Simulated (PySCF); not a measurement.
# C2H8B2: spin-spin couplings at several levels of theory, part 4 of 4

PySCF 2.14.0. Atoms count from 0. The steps go on from the part before.

### 11 Indirect couplings: B3LYP/def2-TZVP

What the job is given:

```
{"job": {"kind": "j", "xc": "B3LYP", "basis": "def2-TZVP"}, "charge": 0, "multiplicity": 1}
B     -0.870988     1.517811     0.443424
B     -0.171152     0.053317     0.070890
C     -1.037508    -1.230784    -0.234847
C      1.403678    -0.091995     0.100796
H     -1.097914     2.345405    -0.416213
H     -1.164978     1.847039     1.574334
H     -0.531215    -1.959075    -0.888689
H     -1.172961    -1.731892     0.744006
H     -2.049470    -1.037594    -0.620039
H      1.981527     0.839324     0.187228
H      1.645504    -0.711653     0.985594
H      1.770291    -0.661730    -0.769681
```

With the program's defaults for keys left out, this is: B3LYP/def2-TZVP indirect spin-spin coupling, non-relativistic, gas phase.

The program printed:

```text
coarse grid: 9304 points
cycle   1  E = -130.7010789346  dE = -5.953e-02  |g| = 4.745e-01  |ddm| = 2.310e+00
cycle   2  E = -130.6741077789  dE =  2.697e-02  |g| = 5.697e-01  |ddm| = 9.133e-01
cycle   3  E = -130.7622689800  dE = -8.816e-02  |g| = 3.629e-02  |ddm| = 5.680e-01
cycle   4  E = -130.7626347625  dE = -3.658e-04  |g| = 1.595e-02  |ddm| = 4.819e-02
cycle   5  E = -130.7627214091  dE = -8.665e-05  |g| = 1.200e-03  |ddm| = 1.576e-02
cycle   6  E = -130.7627217599  dE = -3.508e-07  |g| = 6.130e-04  |ddm| = 1.781e-03
final grid: 87808 points
cycle   7  E = -130.7548747313  dE = -3.965e-05  |g| = 5.515e-03  |ddm| = 5.555e-02
cycle   8  E = -130.7548705627  dE =  4.169e-06  |g| = 6.800e-03  |ddm| = 9.080e-03
cycle   9  E = -130.7548821591  dE = -1.160e-05  |g| = 2.788e-04  |ddm| = 4.875e-03
cycle  10  E = -130.7548821794  dE = -2.027e-08  |g| = 1.088e-04  |ddm| = 3.444e-04
cycle  11  E = -130.7548821832  dE = -3.833e-09  |g| = 7.843e-06  |ddm| = 1.029e-04
cycle  12  E = -130.7548821832  dE = -1.879e-11  |g| = 2.392e-06  |ddm| = 1.179e-05
converged SCF energy = -130.7548821832

Indirect spin-spin couplings (Hz)
  i      j    bonds     total        FC       PSO       DSO        SD
  0 B    1 B    1     70.175    71.435    -1.787     0.155     0.371
  0 B    2 C    2      8.040     8.235     0.010    -0.024    -0.181
  0 B    3 C    2      7.809     7.967     0.064    -0.019    -0.203
  0 B    4 H    1    115.390   116.987    -2.030     0.229     0.203
  0 B    5 H    1    116.434   118.028    -2.029     0.226     0.208
  0 B    6 H    3      5.920     5.955     0.378    -0.440     0.026
  0 B    7 H    3     -0.827    -0.723     0.136    -0.196    -0.044
  0 B    8 H    3      3.101     2.998     0.071    -0.003     0.035
  0 B    9 H    3      3.908     3.726     0.075     0.030     0.078
  0 B   10 H    3     -0.050     0.055     0.226    -0.280    -0.050
  0 B   11 H    3      3.259     3.331     0.343    -0.399    -0.016
  1 B    2 C    1     46.069    47.484    -1.849     0.157     0.278
  1 B    3 C    1     43.860    45.254    -1.845     0.157     0.294
  1 B    4 H    2      4.445     4.634    -0.103    -0.162     0.076
  1 B    5 H    2      4.802     5.014    -0.096    -0.182     0.066
  1 B    6 H    2     -5.340    -4.925    -0.163    -0.332     0.080
  1 B    7 H    2     -4.959    -5.183     0.119    -0.163     0.268
  1 B    8 H    2     -2.730    -2.127    -0.286    -0.357     0.041
  1 B    9 H    2     -2.578    -1.907    -0.323    -0.375     0.027
  1 B   10 H    2     -4.825    -4.958     0.091    -0.188     0.230
  1 B   11 H    2     -4.987    -4.742    -0.074    -0.285     0.115
  2 C    3 C    2      1.735     1.976    -0.225    -0.015         -
  2 C    4 H    3     -0.895    -0.843     0.099    -0.150         -
  2 C    5 H    3     -0.670    -0.638     0.113    -0.145         -
  2 C    6 H    1    123.008   120.730     1.772     0.507         -
  2 C    7 H    1    106.276   103.604     2.149     0.523         -
  2 C    8 H    1    124.469   122.185     1.798     0.486         -
  2 C    9 H    3     10.732    10.896     0.217    -0.381         -
  2 C   10 H    3      0.681     0.733     0.017    -0.069         -
  2 C   11 H    3      4.925     4.994    -0.046    -0.024         -
  3 C    4 H    3     -1.031    -0.993     0.100    -0.139         -
  3 C    5 H    3     -0.770    -0.743     0.112    -0.140         -
  3 C    6 H    3      7.248     7.302    -0.057     0.003         -
  3 C    7 H    3     -0.328    -0.274     0.083    -0.137         -
  3 C    8 H    3      8.878     9.037     0.209    -0.368         -
  3 C    9 H    1    126.459   124.221     1.756     0.483         -
  3 C   10 H    1    109.036   106.437     2.077     0.521         -
  3 C   11 H    1    119.280   116.915     1.855     0.510         -
  4 H    5 H    2    -10.495    -9.787     1.164    -1.871         -
  4 H    6 H    4      1.977     2.193     0.751    -0.966         -
  4 H    7 H    4      2.210     2.484     0.825    -1.098         -
  4 H    8 H    4     -0.449    -0.446     0.121    -0.125         -
  4 H    9 H    4     -0.371    -0.365     0.140    -0.145         -
  4 H   10 H    4      1.022     1.311     0.911    -1.200         -
  4 H   11 H    4      3.045     3.215     0.624    -0.794         -
  5 H    6 H    4     -1.780    -1.487     0.973    -1.266         -
  5 H    7 H    4      3.314     3.347     0.184    -0.218         -
  5 H    8 H    4      1.204     1.300     0.386    -0.483         -
  5 H    9 H    4      0.400     0.450     0.262    -0.312         -
  5 H   10 H    4      3.982     4.063     0.352    -0.433         -
  5 H   11 H    4     -1.295    -0.995     0.980    -1.279         -
  6 H    7 H    2    -15.557   -15.508     2.448    -2.497         -
  6 H    8 H    2     -7.539    -7.369     2.660    -2.830         -
  6 H    9 H    4     -0.538    -0.233     1.081    -1.386         -
  6 H   10 H    4      1.225     1.249     0.218    -0.242         -
  6 H   11 H    4     -0.232    -0.452    -0.851     1.071         -
  7 H    8 H    2    -16.011   -15.968     2.482    -2.525         -
  7 H    9 H    4     -1.028    -0.703     1.082    -1.407         -
  7 H   10 H    4      3.293     3.207    -0.294     0.379         -
  7 H   11 H    4      2.425     2.593     0.748    -0.916         -
  8 H    9 H    4      1.662     2.013     1.121    -1.472         -
  8 H   11 H    4     -0.466    -0.200     0.918    -1.184         -
  9 H   10 H    2    -13.554   -13.469     2.543    -2.627         -
  9 H   11 H    2     -8.800    -8.646     2.642    -2.796         -
 10 H   11 H    2    -16.754   -16.728     2.407    -2.432         -
```

It took 17 s on 1 thread of Arm Neoverse V1, shared host; peak memory 0.73 GiB.

This basis has no tight s functions, so the Fermi-contact terms are rough.

In short: J(C2,H6) 118.1 Hz, J(B0,H4) 115.9 Hz, J(B0,B1) 70.2 Hz (means over like pairs).

### 12 Spin-spin couplings: B3LYP/cc-pVTZ

Settings changed since step 11:

```diff
@@ -1,2 +1,2 @@
-{"job": {"kind": "j", "xc": "B3LYP", "basis": "def2-TZVP"}, "charge": 0, "multiplicity": 1}
+{"job": {"kind": "j", "xc": "B3LYP", "basis": "cc-pVTZ"}, "charge": 0, "multiplicity": 1}
 B     -0.870988     1.517811     0.443424
```

Level: B3LYP/cc-pVTZ indirect spin-spin coupling, non-relativistic, gas phase.

The program printed:

```text
coarse grid: 9304 points
cycle   1  E = -130.6944126941  dE = -6.226e-02  |g| = 4.747e-01  |ddm| = 7.306e+00
cycle   2  E = -130.6679209646  dE =  2.649e-02  |g| = 5.699e-01  |ddm| = 2.058e+00
cycle   3  E = -130.7557120650  dE = -8.779e-02  |g| = 3.612e-02  |ddm| = 1.105e+00
cycle   4  E = -130.7560731849  dE = -3.611e-04  |g| = 1.574e-02  |ddm| = 1.246e-01
cycle   5  E = -130.7561566019  dE = -8.342e-05  |g| = 1.225e-03  |ddm| = 4.068e-02
cycle   6  E = -130.7561569647  dE = -3.628e-07  |g| = 6.154e-04  |ddm| = 3.745e-03
final grid: 87808 points
cycle   7  E = -130.7549639140  dE = -5.261e-05  |g| = 5.797e-03  |ddm| = 9.169e-02
cycle   8  E = -130.7549593123  dE =  4.602e-06  |g| = 7.156e-03  |ddm| = 2.321e-02
cycle   9  E = -130.7549720304  dE = -1.272e-05  |g| = 2.762e-04  |ddm| = 1.275e-02
cycle  10  E = -130.7549720494  dE = -1.895e-08  |g| = 1.214e-04  |ddm| = 8.979e-04
cycle  11  E = -130.7549720540  dE = -4.632e-09  |g| = 9.074e-06  |ddm| = 2.942e-04
cycle  12  E = -130.7549720540  dE = -2.282e-11  |g| = 3.188e-06  |ddm| = 2.281e-05
converged SCF energy = -130.7549720540

Indirect spin-spin couplings (Hz)
  i      j    bonds     total        FC       PSO       DSO        SD
  0 B    1 B    1     68.221    69.494    -1.810     0.156     0.380
  0 B    2 C    2      5.466     5.649     0.020    -0.023    -0.180
  0 B    3 C    2      4.631     4.781     0.069    -0.019    -0.199
  0 B    4 H    1    121.073   122.362    -1.933     0.209     0.435
  0 B    5 H    1    122.427   123.712    -1.931     0.206     0.440
  0 B    6 H    3      5.155     5.166     0.400    -0.441     0.030
  0 B    7 H    3     -0.840    -0.740     0.141    -0.196    -0.045
  0 B    8 H    3      2.818     2.724     0.064    -0.003     0.034
  0 B    9 H    3      3.787     3.615     0.066     0.030     0.076
  0 B   10 H    3     -0.050     0.045     0.237    -0.281    -0.052
  0 B   11 H    3      2.849     2.902     0.363    -0.400    -0.016
  1 B    2 C    1     43.891    45.367    -1.945     0.158     0.311
  1 B    3 C    1     42.195    43.636    -1.929     0.158     0.330
  1 B    4 H    2      1.751     1.930    -0.082    -0.165     0.068
  1 B    5 H    2      2.196     2.399    -0.076    -0.185     0.058
  1 B    6 H    2     -4.469    -4.075    -0.131    -0.336     0.072
  1 B    7 H    2     -4.689    -4.972     0.149    -0.166     0.300
  1 B    8 H    2     -2.582    -2.005    -0.250    -0.361     0.034
  1 B    9 H    2     -2.492    -1.843    -0.289    -0.379     0.019
  1 B   10 H    2     -4.493    -4.677     0.120    -0.191     0.256
  1 B   11 H    2     -4.297    -4.079    -0.044    -0.289     0.116
  2 C    3 C    2      1.264     1.484    -0.206    -0.014         -
  2 C    4 H    3     -0.826    -0.779     0.104    -0.150         -
  2 C    5 H    3     -0.567    -0.540     0.119    -0.146         -
  2 C    6 H    1    115.590   113.318     1.790     0.483         -
  2 C    7 H    1     99.124    96.481     2.142     0.500         -
  2 C    8 H    1    117.476   115.188     1.826     0.462         -
  2 C    9 H    3      9.801     9.945     0.238    -0.382         -
  2 C   10 H    3      0.527     0.578     0.019    -0.069         -
  2 C   11 H    3      4.506     4.574    -0.045    -0.024         -
  3 C    4 H    3     -0.953    -0.918     0.105    -0.139         -
  3 C    5 H    3     -0.675    -0.653     0.118    -0.140         -
  3 C    6 H    3      6.845     6.895    -0.053     0.003         -
  3 C    7 H    3     -0.365    -0.313     0.086    -0.138         -
  3 C    8 H    3      8.094     8.235     0.228    -0.369         -
  3 C    9 H    1    119.644   117.399     1.786     0.458         -
  3 C   10 H    1    102.184    99.610     2.075     0.499         -
  3 C   11 H    1    111.791   109.440     1.865     0.486         -
  4 H    5 H    2    -10.891   -10.289     1.294    -1.896         -
  4 H    6 H    4      2.077     2.239     0.810    -0.972         -
  4 H    7 H    4      2.268     2.482     0.889    -1.104         -
  4 H    8 H    4     -0.448    -0.450     0.130    -0.128         -
  4 H    9 H    4     -0.368    -0.368     0.149    -0.149         -
  4 H   10 H    4      1.035     1.258     0.983    -1.206         -
  4 H   11 H    4      3.140     3.266     0.673    -0.798         -
  5 H    6 H    4     -1.731    -1.511     1.051    -1.271         -
  5 H    7 H    4      3.323     3.345     0.198    -0.221         -
  5 H    8 H    4      1.215     1.287     0.415    -0.487         -
  5 H    9 H    4      0.409     0.444     0.281    -0.316         -
  5 H   10 H    4      4.014     4.073     0.379    -0.437         -
  5 H   11 H    4     -1.280    -1.054     1.059    -1.285         -
  6 H    7 H    2    -15.052   -15.131     2.622    -2.543         -
  6 H    8 H    2     -7.324    -7.316     2.868    -2.875         -
  6 H    9 H    4     -0.453    -0.229     1.168    -1.393         -
  6 H   10 H    4      1.295     1.318     0.225    -0.247         -
  6 H   11 H    4     -0.293    -0.451    -0.914     1.072         -
  7 H    8 H    2    -15.563   -15.651     2.657    -2.570         -
  7 H    9 H    4     -0.956    -0.709     1.167    -1.414         -
  7 H   10 H    4      3.193     3.132    -0.317     0.378         -
  7 H   11 H    4      2.631     2.758     0.796    -0.923         -
  8 H    9 H    4      1.773     2.042     1.210    -1.478         -
  8 H   11 H    4     -0.388    -0.190     0.992    -1.191         -
  9 H   10 H    2    -13.114   -13.172     2.730    -2.672         -
  9 H   11 H    2     -8.451    -8.456     2.845    -2.840         -
 10 H   11 H    2    -16.281   -16.376     2.573    -2.478         -
```

Run time: 25 s. Hardware: 1 thread of Arm Neoverse V1, shared host; peak memory 0.79 GiB.

The basis is not made for couplings: without tight functions at the nuclei these values are rough.

Key values: J(B0,H4) 121.8 Hz, J(C2,H6) 111.0 Hz, J(B0,B1) 68.2 Hz (means over like pairs).

### 13 Side by side: spin-spin couplings

Couplings (Hz), each a mean over the pairs like the one named, with basis size and wall time:

```
            run  C2–H6  B0–H4  B0–B1  B1–C2  H4–H5  H6–H7  B0–C2  functions   time
      LDA/pcJ-1   96.6   93.1   51.4   29.6  -10.9   -9.5    6.7        188   12 s
      PBE/pcJ-1  114.6  112.7   64.4   39.2  -13.3  -13.6    7.2        188   16 s
      KT2/pcJ-1  120.0  115.6   52.0   29.7  -18.5  -18.4    6.8        188   16 s
     PBE0/pcJ-1  117.6  114.6   67.0   42.8  -14.2  -15.8    6.4        188   18 s
    B97-2/pcJ-1  112.4  118.2   69.9   45.2  -10.6  -13.4    7.2        188   18 s
CAM-B3LYP/pcJ-1  122.6  119.4   68.6   44.1  -12.7  -15.7    6.8        188   25 s
BHandHLYP/pcJ-1  133.8  128.7   75.6   51.4  -13.9  -18.8    6.6        188   20 s
    B3LYP/pcJ-0  107.2  109.5   59.0   37.0  -13.5  -15.2    3.8         76  5.3 s
B3LYP/def2-TZVP  118.1  115.9   70.2   45.0  -10.5  -13.0    7.9        172   17 s
  B3LYP/cc-pVTZ  111.0  121.8   68.2   43.0  -10.9  -12.6    5.0        232   25 s
```

### 14 Outcome

The summary covers parts 1 to 4.

| quantity | value |
| --- | --- |
| point group | C1 |
| rotational constants (main isotopes) | 7.48, 7.11, 3.94 GHz |
| largest coupling of the table (LDA/pcJ-1) | 1J(C,H) C2–H6, 96.6 Hz |
| range of J(C2,H6), mean over like pairs | 96.6 to 133.8 Hz |

Single values in the summary come from the first run of each kind that ended normally (LDA/pcJ-1), which need not be the best level. Over 4 steps the energy fell by 0.165 eV; of the close pairs, B0–B1 changed most, 1.603 to 1.665 Å. Of the pairs tabulated at LDA/pcJ-1, C2–H6 (mean over like pairs) couples most strongly (96.6 Hz; Fermi contact 94.3 Hz). The coupling C2–H6, as a mean over pairs of its kind, runs from 96.6 Hz (LDA/pcJ-1) to 133.8 Hz (BHandHLYP/pcJ-1). Couplings from bases without tight functions are rough.
